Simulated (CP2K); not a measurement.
# GeHSCl2F (SMILES [F][Ge]([SH])([Cl])[Cl]), step by step

Aim: a structure relaxation (IPEA1-xTB), then vibrational wavenumbers of GeHSCl2F. 

Program for the calculation: CP2K 2026.2.

2 further runs of the same task are left out: 2 set aside as unsound or not needed.

## Step 1: The structure to begin with

The species is GeHSCl2F (6 atoms), meant as a singlet with charge 0. As SMILES, `[F][Ge]([SH])([Cl])[Cl]`. All atoms were displaced at random from a relaxed shape. The run starts from this shape.

Bond lengths: F1–Ge2 1.765 Å, Ge2–S3 2.154 Å, Ge2–Cl4 2.093 Å, Ge2–Cl5 2.180 Å, S3–H6 1.282 Å. Angles: F1–Ge2–S3 110.4°, F1–Ge2–Cl4 106.0°, F1–Ge2–Cl5 103.0°, S3–Ge2–Cl4 111.1°, S3–Ge2–Cl5 114.4°, Cl4–Ge2–Cl5 111.3°, Ge2–S3–H6 93.3°.

## Step 2: A geometry optimisation at IPEA1-xTB (run 1)

Input file molecule.xyz:

```xyz
6

F      1.043167    -1.410473    -0.714856
Ge    -0.170037    -0.183368    -0.345051
S     -0.214464     0.213271     1.771954
Cl    -1.996810    -0.962599    -1.004587
Cl     0.457041     1.510007    -1.567095
H      0.946548     0.757279     1.768782
```

Input file job.inp:

```
&FORCE_EVAL
 METHOD QUICKSTEP
 &DFT
  CHARGE 0
  MULTIPLICITY 1
  &QS
   METHOD XTB
   EPS_DEFAULT 1.0E-10
   &XTB
    GFN_TYPE TBLITE
    &TBLITE
     METHOD IPEA1
    &END TBLITE
    CHECK_ATOMIC_CHARGES F
   &END XTB
  &END QS
  &POISSON
   PERIODIC NONE
   POISSON_SOLVER ANALYTIC
  &END POISSON
  &SCF
   SCF_GUESS ATOMIC
   EPS_SCF 1.0E-07
   MAX_SCF 150
   ADDED_MOS 8
   &DIAGONALIZATION
    ALGORITHM STANDARD
   &END DIAGONALIZATION
   &MIXING
    METHOD DIRECT_P_MIXING
    ALPHA 0.4
   &END MIXING
   &SMEAR ON
    METHOD FERMI_DIRAC
    ELECTRONIC_TEMPERATURE [K] 300
   &END SMEAR
  &END SCF
  &PRINT
   &MOMENTS
    PERIODIC F
    REFERENCE COM
    MAX_MOMENT 1
   &END MOMENTS
   &MULLIKEN OFF
   &END MULLIKEN
   &HIRSHFELD OFF
   &END HIRSHFELD
  &END PRINT
 &END DFT
 &SUBSYS
  &CELL
   ABC [angstrom] 15 14.9 15.3
   PERIODIC NONE
  &END CELL
  &TOPOLOGY
   COORD_FILE_NAME molecule.xyz
   COORD_FILE_FORMAT XYZ
   &CENTER_COORDINATES
   &END CENTER_COORDINATES
  &END TOPOLOGY
 &END SUBSYS
&END FORCE_EVAL

&MOTION
 &GEO_OPT
  OPTIMIZER BFGS
  MAX_ITER 100
  MAX_FORCE 1.0E-04
  RMS_FORCE 6.7E-05
 &END GEO_OPT
 &PRINT
  &TRAJECTORY
   &EACH
    GEO_OPT 1
   &END EACH
  &END TRAJECTORY
  &FORCES ON
   &EACH
    GEO_OPT 1
   &END EACH
  &END FORCES
  &RESTART OFF
  &END RESTART
  &RESTART_HISTORY OFF
  &END RESTART_HISTORY
 &END PRINT
&END MOTION

&GLOBAL
 PROJECT job
 RUN_TYPE GEO_OPT
 PRINT_LEVEL LOW
&END GLOBAL
```

Command:

```
OMP_NUM_THREADS=1 cp2k.psmp job.inp > job.out
```

The log of the run:

```text
CP2K| version string:                                       CP2K version 2026.2
[...]
 GLOBAL| Method name                                                        CP2K
[...]
 GLOBAL| Run type                                                        GEO_OPT
[...]
                             - Atoms:                                          6
[...]
                             - Spherical basis functions:                     43
[...]
 Number of electrons:                                                         32
[...]
  *** SCF run converged in    13 steps ***
[...]
 ENERGY| Total FORCE_EVAL ( QS ) energy [hartree]            -20.908254771889535
[...]
 OPT| Step number                                                              0
[...]
 OPT| Total energy [hartree]                                      -20.9082547719
[...]
 OPT| Step number                                                             18
[...]
 OPT| Total energy [hartree]                                      -20.9143242033
[...]
 OPT| Step number                                                             19
[...]
 OPT| Total energy [hartree]                                      -20.9143243377
[...]
 ***                    GEOMETRY OPTIMIZATION COMPLETED                      ***
[...]
  *** SCF run converged in     4 steps ***
[...]
  Fermi energy:                                                -0.32563757679878
[...]
 TB_DIPOLE| Moment [Debye]         -0.43220030       1.68527425       1.63478892
 TB_DIPOLE| Derivative [a.u.]       0.00000000       0.00000000       0.00000000
 ENERGY| Total FORCE_EVAL ( QS ) energy [hartree]            -20.914324337688015
[...]
```

It took 0.67 s on 1 thread of Arm Neoverse V2, shared host.

The path in brief:

```csv
step,energy from the first frame kept (eV),largest force (eV/Å)
1,0.0000,0.6758
2,-0.0097,0.3384
3,-0.0128,0.1776
4,-0.0147,0.0936
5,-0.0152,0.0644
6,-0.0160,0.0808
7,-0.0165,0.0828
8,-0.0174,0.0746
9,-0.0179,0.0403
10,-0.0182,0.0409
11,-0.0186,0.0580
12,-0.0189,0.0652
13,-0.0192,0.0527
14,-0.0195,0.0332
15,-0.0196,0.0299
16,-0.0196,0.0074
17,-0.0196,0.0132
18,-0.0196,0.0069
19,-0.0196,0.0011
20,-0.0196,0.0011
```

After the run. Bond lengths: F1–Ge2 1.724 Å, Ge2–S3 2.136 Å, Ge2–Cl4 2.060 Å, Ge2–Cl5 2.076 Å, S3–H6 1.316 Å. Angles: F1–Ge2–S3 108.4°, F1–Ge2–Cl4 107.7°, F1–Ge2–Cl5 104.6°, S3–Ge2–Cl4 111.4°, S3–Ge2–Cl5 114.0°, Cl4–Ge2–Cl5 110.3°, Ge2–S3–H6 92.9°.

## Step 3: Vibrational wavenumbers at IPEA1-xTB (run 2)

Input file molecule.xyz:

```xyz
6

F      9.036277     6.077297     6.922638
Ge     7.798245     7.248893     7.180457
S      7.722450     7.703212     9.266687
Cl     6.021554     6.440053     6.522136
Cl     8.343784     8.856250     5.985111
H      9.004059     7.999808     9.317540
```

Input file qs.inp:

```
&global
   project qs
   run_type VIBRATIONAL_ANALYSIS
   print_level LOW
&end global

&force_eval
   method Quickstep
   &dft
      &qs
         method XTB
         eps_default 1.0E-10
         &xtb
            gfn_type TBLITE
            &tblite
               method IPEA1
            &end tblite
            check_atomic_charges F
         &end xtb
      &end qs
      &poisson
         periodic NONE
         poisson_solver ANALYTIC
      &end poisson
      &scf
         scf_guess ATOMIC
         eps_scf 1.0E-08
         max_scf 150
         added_mos 8
         &diagonalization
            algorithm STANDARD
         &end diagonalization
         &mixing
            method DIRECT_P_MIXING
            alpha 0.4
         &end mixing
         &smear ON
            method FERMI_DIRAC
            electronic_temperature [K] 300
         &end smear
      &end scf
      &print
         &moments
            periodic F
            reference COM
            max_moment 1
         &end moments
         &mulliken OFF
         &end mulliken
         &hirshfeld OFF
         &end hirshfeld
      &end print
   &end dft
   &subsys
      &cell
         abc 15 14.8 15.3
         periodic NONE
      &end cell
      &topology
         coord_file_name molecule.xyz
         coord_file_format XYZ
         &center_coordinates
         &end center_coordinates
      &end topology
   &end subsys
&end force_eval

&vibrational_analysis
   dx 0.005
   intensities T
   nproc_rep 1
   &print
      &program_run_info ON
      &end program_run_info
   &end print
&end vibrational_analysis
```

Command:

```
OMP_NUM_THREADS=1 cp2k.psmp -i qs.inp > qs.out 2>&1
```

The log of the run:

```text
CP2K| version string:                                       CP2K version 2026.2
[...]
 GLOBAL| Method name                                                        CP2K
[...]
 GLOBAL| Run type                                           VIBRATIONAL_ANALYSIS
[...]
                             - Atoms:                                          6
[...]
                             - Spherical basis functions:                     43
[...]
  Dipole moment [Debye]
    X=   -0.00322607 Y=   -0.00145902 Z=    0.00811557     Total=     0.00885431
 VIB|
[...]
 VIB|Frequency (cm^-1)  1.2813384127E+02    1.3286325579E+02    1.6070706198E+02
 VIB|IR int (KM/Mole)   8.4324869804E+00    5.6278088349E-01    9.1572862288E-01
[...]
 VIB|Frequency (cm^-1)  4.5814691733E+02    4.9745032806E+02    5.1502258122E+02
 VIB|IR int (KM/Mole)   2.1821183613E+01    5.8858721047E+01    6.3364244880E+01
[...]
 VIB|Frequency (cm^-1)  5.4298625393E+02    6.7352057283E+02    2.9414343285E+03
 VIB|IR int (KM/Mole)   4.3708236185E+01    2.9208711272E+01    4.3561004990E+01
[...]
```

Run time: 1 s. Hardware: 1 thread of Arm Neoverse V2, shared host.

## Step 4: What came out

| quantity | value |
| --- | --- |
| run 1, IPEA1-xTB: total energy at the end | -20.91432 Eh |
| run 1, IPEA1-xTB: dipole moment (from atomic charges alone) | 2.39 D |
| run 2, IPEA1-xTB: lowest harmonic wavenumber | 128 cm⁻¹ |
| run 2, IPEA1-xTB: highest harmonic wavenumber | 2941 cm⁻¹ |
| run 2, IPEA1-xTB: zero-point energy | 39.9 kJ/mol |

**Reading.** The dipole (run 1, IPEA1-xTB) comes from point charges on the atoms alone, without atomic dipoles, so it is partial. The optimisation (run 1, IPEA1-xTB) took 19 steps and changed the energy by -0.165 eV. All 12 modes (run 2, IPEA1-xTB) are real, so the shape is a minimum at this level.
